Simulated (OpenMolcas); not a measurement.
# A workflow on GeH2Cl (SMILES [Cl][GeH2]), part 3 of 4

OpenMolcas 26.06. The steps go on from the part before.

### Step 5. The energy along one coordinate at SC-NEVPT2(3,3)/ANO-R1 (sfX2C, pt2 variant SC-NEVPT2) (run 4)

File step4.input:

```
>>> EXPORT MOLCAS_PRINT=2
>>> COPY $CurrDir/step2.RasOrb $Project.RasOrb
>>> ForEach K in (1, 2, 3, 4, 5, 6, 7, 8, 9)

&GATEWAY
  COORD
  $CurrDir/point$K.xyz
  BASIS
  ANO-R1
  GROUP
  NoSym

&SEWARD

&RASSCF
  FILEORB
  $Project.RasOrb
  SPIN
  2
  NACTEL
  3 0 0
  INACTIVE
  24
  RAS2
  3
  ORBLISTING
  Nothing
  ORBAPPEAR
  Compact

&CASPT2
  SC-NEVPT2
  FROZEN
  14
>>> EndDo
```

Started as:

```bash
export MOLCAS_MEM=1860
pymolcas step4.input > step4.log
```

The program printed:

```text
--- Start Module: gateway ---

                                              &GATEWAY

                       available to each process: 1.9 GB of memory, 1 thread

++    Symmetry information:
      ---------------------

                    Character Table for C1

                             E
                    a        1  x, y, xy, Rz, z, xz, Ry, yz, Rx, I
--

++    Basis set information:
      ----------------------

      Basis set label: CL.ANO-R...4S3P1D.

      Electronic valence basis set:
      ------------------
      Associated Effective Charge  17.000000 au
      Associated Actual Charge     17.000000 au
      Nuclear Model: Finite nucleus - Gaussian distribution
        Gaussian exponent, Xi/bohr**(-2):  3.84638E+08

      Shell  nPrim  nBasis  Cartesian Spherical Contaminant
         s      17       4        X
         p      11       3        X
         d       7       1                 X

      Basis set label: GE.ANO-R...5S4P3D1F.

      Electronic valence basis set:
      ------------------
      Associated Effective Charge  32.000000 au
      Associated Actual Charge     32.000000 au
      Nuclear Model: Finite nucleus - Gaussian distribution
        Gaussian exponent, Xi/bohr**(-2):  2.52356E+08

      Shell  nPrim  nBasis  Cartesian Spherical Contaminant
         s      20       5        X
         p      15       4        X
         d       9       3                 X
         f       6       1                 X

      Basis set label: H.ANO-R...2S1P.

      Electronic valence basis set:
      ------------------
      Associated Effective Charge   1.000000 au
      Associated Actual Charge      1.000000 au
      Nuclear Model: Finite nucleus - Gaussian distribution
        Gaussian exponent, Xi/bohr**(-2):  2.12482E+09

      Shell  nPrim  nBasis  Cartesian Spherical Contaminant
         s       7       2        X
         p       4       1        X
--

++    Molecular structure info:
      -------------------------

                    ************************************************
                    **** Cartesian Coordinates / bohr, angstrom ****
                    ************************************************

     Center  Label                x              y              z                     x              y              z
        1      CL1             -2.637461       0.433605       1.662611             -1.395684       0.229454       0.879816
        2      GE2              0.201634      -0.852455      -0.267585              0.106700      -0.451100      -0.141600
        3      H3               0.137383       0.490573      -2.861423              0.072700       0.259600      -1.514200
        4      H4               2.614247      -0.214862       1.251566              1.383400      -0.113700       0.662300

                    ***************************************
                    *    InterNuclear Distances / bohr    *
                    ***************************************

               1 CL1           2 GE2           3 H3            4 H4
    1 CL1      0.000000
    2 GE2      3.666070        0.000000
    3 H3       5.307532        2.921618        0.000000
    4 H4       5.307533        2.921480        4.852749        0.000000

                    *******************************************
                    *    InterNuclear Distances / angstrom    *
                    *******************************************

               1 CL1           2 GE2           3 H3            4 H4
    1 CL1      0.000000
    2 GE2      1.940001        0.000000
    3 H3       2.808625        1.546053        0.000000
    4 H4       2.808625        1.545981        2.567964        0.000000

                    **************************************
                    *    Valence Bond Angles / degree    *
                    **************************************
                          Atom centers                 Phi
                      3 H3       2 GE2      4 H4       112.30
--

            Nuclear Potential Energy            176.90604210 au

--- Stop Module: gateway /rc=_RC_ALL_IS_WELL_ ---

--- Start Module: seward ---

                                              &SEWARD

                       available to each process: 1.9 GB of memory, 1 thread

               SEWARD will generate:
                  Multipole Moment integrals up to order  2
                  Kinetic Energy integrals
                  Nuclear Attraction integrals (finite nuclei - Gaussian type)
                  One-Electron Hamiltonian integrals
                  Velocity integrals
                  Relativistic X2C integrals
                  Orbital angular momentum around ( -0.6722  -0.4290   0.3312 )
                  Velocity quadrupole around ( -0.6722  -0.4290   0.3312 )
                  Atomic mean-field integrals
                  Two-Electron Repulsion integrals

                   Integrals are discarded if absolute value <: 1.00E-14
                   Integral cutoff threshold is set to       <: 1.00E-16

            Nuclear Potential Energy            176.90604210 au

      Basis set specifications :
      Symmetry species         a
      Basis functions           67

--- Stop Module: seward /rc=_RC_ALL_IS_WELL_ ---
--- Module seward spent 7 seconds ---

--- Start Module: rasscf ---

                                              &RASSCF

                       available to each process: 1.9 GB of memory, 1 thread

      Header of the ONEINT file:
      --------------------------

      OrdInt status: non-squared

[... 77 lines left out ...]
                                         RASSCF iterations: Energy and convergence statistics
[... 23 lines left out ...]
      conf/sym  111     Coeff  Weight
[... 24 lines left out ...]
      Final state energy(ies):
[... 111 lines left out ...]
      Spin density orbitals for root   1 are written to the SPDORB.1 file
[... 93 lines left out ...]
      Reference energy:       -2559.2302326127
[... 16 lines left out ...]
      Total energy:           -2559.8228792117
[... 259 lines left out ...]
      Convergence after 19 iterations
[... 16 lines left out ...]
      Natural orbitals and occupation numbers for root  1
[... 23 lines left out ...]
::    RASSCF root number  1 Total energy:  -2559.25489783
[... 120 lines left out ...]
 ###    WARNING: User changed nr of frozen orbitals.                         ###
[... 84 lines left out ...]
      Total energy:           -2559.8462240137
[... 15 lines left out ...]
      Reference weight:           0.88980
[... 265 lines left out ...]
      Note: transformation to natural orbitals
[... 12 lines left out ...]
      *                                                    Final results                                                     *
[... 20 lines left out ...]
      Von Neumann Entropy (Root   1) =  0.60505
[... 165 lines left out ...]
      Imaginary shift                            0.00
[... 40 lines left out ...]
      Reference weight:           0.88542
[... 27 lines left out ...]
::    SC-NEVPT2 Root  1     Total energy:  -2559.84027905
[... 254 lines left out ...]
      printout of CI-coefficients larger than  0.05 for root  1
[... 13 lines left out ...]
++    Final optimization conditions:
[... 46 lines left out ...]
      Dipole Moment (debye):
[... 155 lines left out ...]
 Compute H0 matrices for state    1
[... 29 lines left out ...]
  FINAL SC-NEVPT2 RESULT:
[... 185 lines left out ...]
      Nuclear repulsion energy =  118.85413993
[... 90 lines left out ...]
      energy=   -2559.180574
[... 18 lines left out ...]
      RASSCF energy for state  1                  -2559.18057378
[... 121 lines left out ...]
      Natural orbitals for root   1 are written to the RASORB.1 file
[... 92 lines left out ...]
  FINAL PC-NEVPT2 RESULT:
[... 15 lines left out ...]
      Reference energy:       -2559.1805737837
[... 251 lines left out ...]
                                         RASSCF iterations: Energy and convergence statistics
[... 23 lines left out ...]
      conf/sym  111     Coeff  Weight
[... 24 lines left out ...]
      Final state energy(ies):
[... 113 lines left out ...]
      Spin density orbitals for root   1 are written to the SPDORB.1 file
[... 93 lines left out ...]
      Reference energy:       -2559.1603753864
[... 16 lines left out ...]
      Total energy:           -2559.7338206504
[... 259 lines left out ...]
      Convergence after 22 iterations
[... 16 lines left out ...]
      Natural orbitals and occupation numbers for root  1
[... 23 lines left out ...]
::    RASSCF root number  1 Total energy:  -2559.16019054
[... 122 lines left out ...]
 ###    WARNING: User changed nr of frozen orbitals.                         ###
[... 84 lines left out ...]
      Total energy:           -2559.7317120389
[... 15 lines left out ...]
      Reference weight:           0.89542
[... 265 lines left out ...]
      Note: transformation to natural orbitals
[... 12 lines left out ...]
      *                                                    Final results                                                     *
[... 20 lines left out ...]
      Von Neumann Entropy (Root   1) =  0.72324
[... 167 lines left out ...]
      Imaginary shift                            0.00
[... 40 lines left out ...]
      Reference weight:           0.89556
[... 27 lines left out ...]
::    SC-NEVPT2 Root  1     Total energy:  -2559.73089194
[... 256 lines left out ...]
      printout of CI-coefficients larger than  0.05 for root  1
[... 12 lines left out ...]
++    Final optimization conditions:
[... 46 lines left out ...]
      Dipole Moment (debye):
[... 29 lines left out ...]
++    LoProp analysis:
      ----------------

++    Static properties:
      ------------------

      LoProp Charges per center

                   CL1      GE2      H3       H4
      Nuclear     17.0000  32.0000   1.0000   1.0000
      Electronic -17.0000 -31.8611  -1.0695  -1.0695

      Total       -0.0000   0.1389  -0.0695  -0.0695
--

      Natural Bond Order analysis for root number:  1

++    Natural Bond Order analysis
      ---------------------------
      Based on LoProp computed density
      -------------------------------------------------------------------------------------
      Atom A       Atom B       Bond Order
        GE2          H3             0.829
      -------------------------------------------------------------------------------------
      NBO located      1.657 electrons involved in    1 bonds.
      NBO located      1.001 non-bonded electrons on atom CL1
      NBO located      1.000 non-bonded electrons on atom CL1
      NBO located      1.000 non-bonded electrons on atom CL1
      NBO located      1.000 non-bonded electrons on atom CL1
      NBO located      1.000 non-bonded electrons on atom CL1
      NBO located      1.000 non-bonded electrons on atom CL1
      NBO located      0.997 non-bonded electrons on atom GE2
      NBO located      1.001 non-bonded electrons on atom GE2
      NBO located      1.001 non-bonded electrons on atom GE2
      NBO located      1.001 non-bonded electrons on atom GE2
      NBO located      0.999 non-bonded electrons on atom GE2
      NBO located      0.999 non-bonded electrons on atom GE2
      NBO located      1.000 non-bonded electrons on atom GE2
      NBO located      1.000 non-bonded electrons on atom GE2
      NBO located      1.000 non-bonded electrons on atom GE2
      NBO located      1.000 non-bonded electrons on atom GE2
      NBO located      1.000 non-bonded electrons on atom GE2
      NBO located      1.000 non-bonded electrons on atom GE2
      NBO located      1.000 non-bonded electrons on atom GE2
      The remaining    5.509 electrons are to be considered as diffuse
--

--

      Average orbitals are written to the RASORB file
      Natural orbitals for root   1 are written to the RASORB.1 file
      Spin density orbitals for root   1 are written to the SPDORB.1 file

--- Stop Module: rasscf /rc=_RC_ALL_IS_WELL_ ---
--- Module rasscf spent 2 seconds ---

--- Start Module: caspt2 ---

                                              &CASPT2

                       available to each process: 1.9 GB of memory, 1 thread

 ###############################################################################
 ###    WARNING: User changed nr of frozen orbitals.                         ###
 ###############################################################################

++    Wave function specifications:
      -----------------------------

      Number of closed shell electrons          20
      Number of electrons in active shells       3
      Max number of holes in RAS1 space          0
      Max number of electrons in RAS3 space      0
      Number of inactive orbitals               10
      Number of active orbitals                  3
      Number of secondary orbitals              40
      Spin quantum number                      0.5
      State symmetry                             1
      Number of CSFs                             8
      Number of CASSCF root(s) available         1
      NEVPT2 state passed to geometry opt.       1
      A file JOBMIX will be created
      This is a CASSCF or RASSCF reference function
--

++    Orbital specifications:
      -----------------------

      Symmetry species                           1
                                                 a
      Frozen orbitals                           14
      Inactive orbitals                         10
      Active orbitals                            3
      Secondary orbitals                        40
      Deleted orbitals                           0
      Number of basis functions                 67
--

++    NEVPT2 specifications:
      ----------------------

      Type of calculation                        SS-NEVPT2
      Internal contraction for energies          partially and strongly contracted
                                                 (PC-NEVPT2 and SC-NEVPT2)
      Denominator threshold for SC-NEVPT2        1.00E-09
      Fock operator                              state-specific
      0th-order Hamiltonian                      DYALL
      IPEA shift                                 0.00
      Real shift                                 0.00
      Imaginary shift                            0.00
      The input orbitals will be transformed to quasi-canonical
--

--------------------------------------------------------------------------------
 Estimated memory requirements:
  POLY3 :                   250248
  RHS:                      304824
  SIGMA :                   348400
  PRPCTL:                        0
 Available workspace:    232488266

++ NEVPT2 computation for group   1

********************************************************************************
 Multi-State initialization phase begins for group   1
--------------------------------------------------------------------------------
********************************************************************************
 Compute H0 matrices for state    1
--------------------------------------------------------------------------------
--------------------------------------------------------------------------------
 H0 matrices have been computed.

********************************************************************************
  NEVPT2 EQUATION SOLUTION
--------------------------------------------------------------------------------

  Total nr of NEVPT2 parameters:
   Before reduction:      156475
   After  reduction:      150950

 Variance of |WF0>:       5.3023647292
-----------------------------------------------------------------------------------------------------------------------------

  FINAL PC-NEVPT2 RESULT:

      Reference energy:       -2559.1597657209
      E2 (Non-variational):      -0.5706857325
      E2 (Variational):          -0.5706857325
      Total energy:           -2559.7304514534
      Residual norm:              0.0000000000
      Reference weight:           0.89562

      Contributions to the PC-NEVPT2 correlation energy
      Active & Virtual Only:         -0.0066050115
      One Inactive Excited:          -0.0740835554
      Two Inactive Excited:          -0.4899971656

  FINAL SC-NEVPT2 RESULT:

      Reference energy:       -2559.1597657209
      E2 (Non-variational):      -0.5706717884
      E2 (Variational):          -0.5706717884
      Total energy:           -2559.7304375093
      Residual norm:              0.0000000000
      Reference weight:           0.89565

      Contributions to the SC-NEVPT2 correlation energy
      Active & Virtual only:         -0.0066050233
      One Inactive Excited:          -0.0740696121
      Two Inactive Excited:          -0.4899971529

   (Skip denominator check etc. with SC-NEVPT2 wavefunction)

   (Skipping property calculation,
    use PROP keyword to activate)
--

  Total SC-NEVPT2 energies:
::    SC-NEVPT2 Root  1     Total energy:  -2559.73043751

  A NEW JOBIPH FILE NAMED 'JOBMIX' IS PREPARED.
********************************************************************************
--- Stop Module: caspt2 /rc=_RC_ALL_IS_WELL_ ---

>>> END FOREACH

.##################.
.# Happy landing! #.
.##################.

    Timing: Wall=116.19 User=96.21 System=18.74
```

Wall time 2 min (1 thread of AMD EPYC 7R43 (Zen 3), shared host); peak memory 0.45 GiB.

The scan, from its lowest point:

```tsv
Ge2–Cl1 (Å)	energy (kJ/mol)
1.940	59.8
2.156	0.0
2.372	14.2
2.695	99.7
3.126	210.0
3.665	293.7
4.312	299.3
5.174	301.4
6.468	302.5
```

(Part 3 of 4 ends here.)
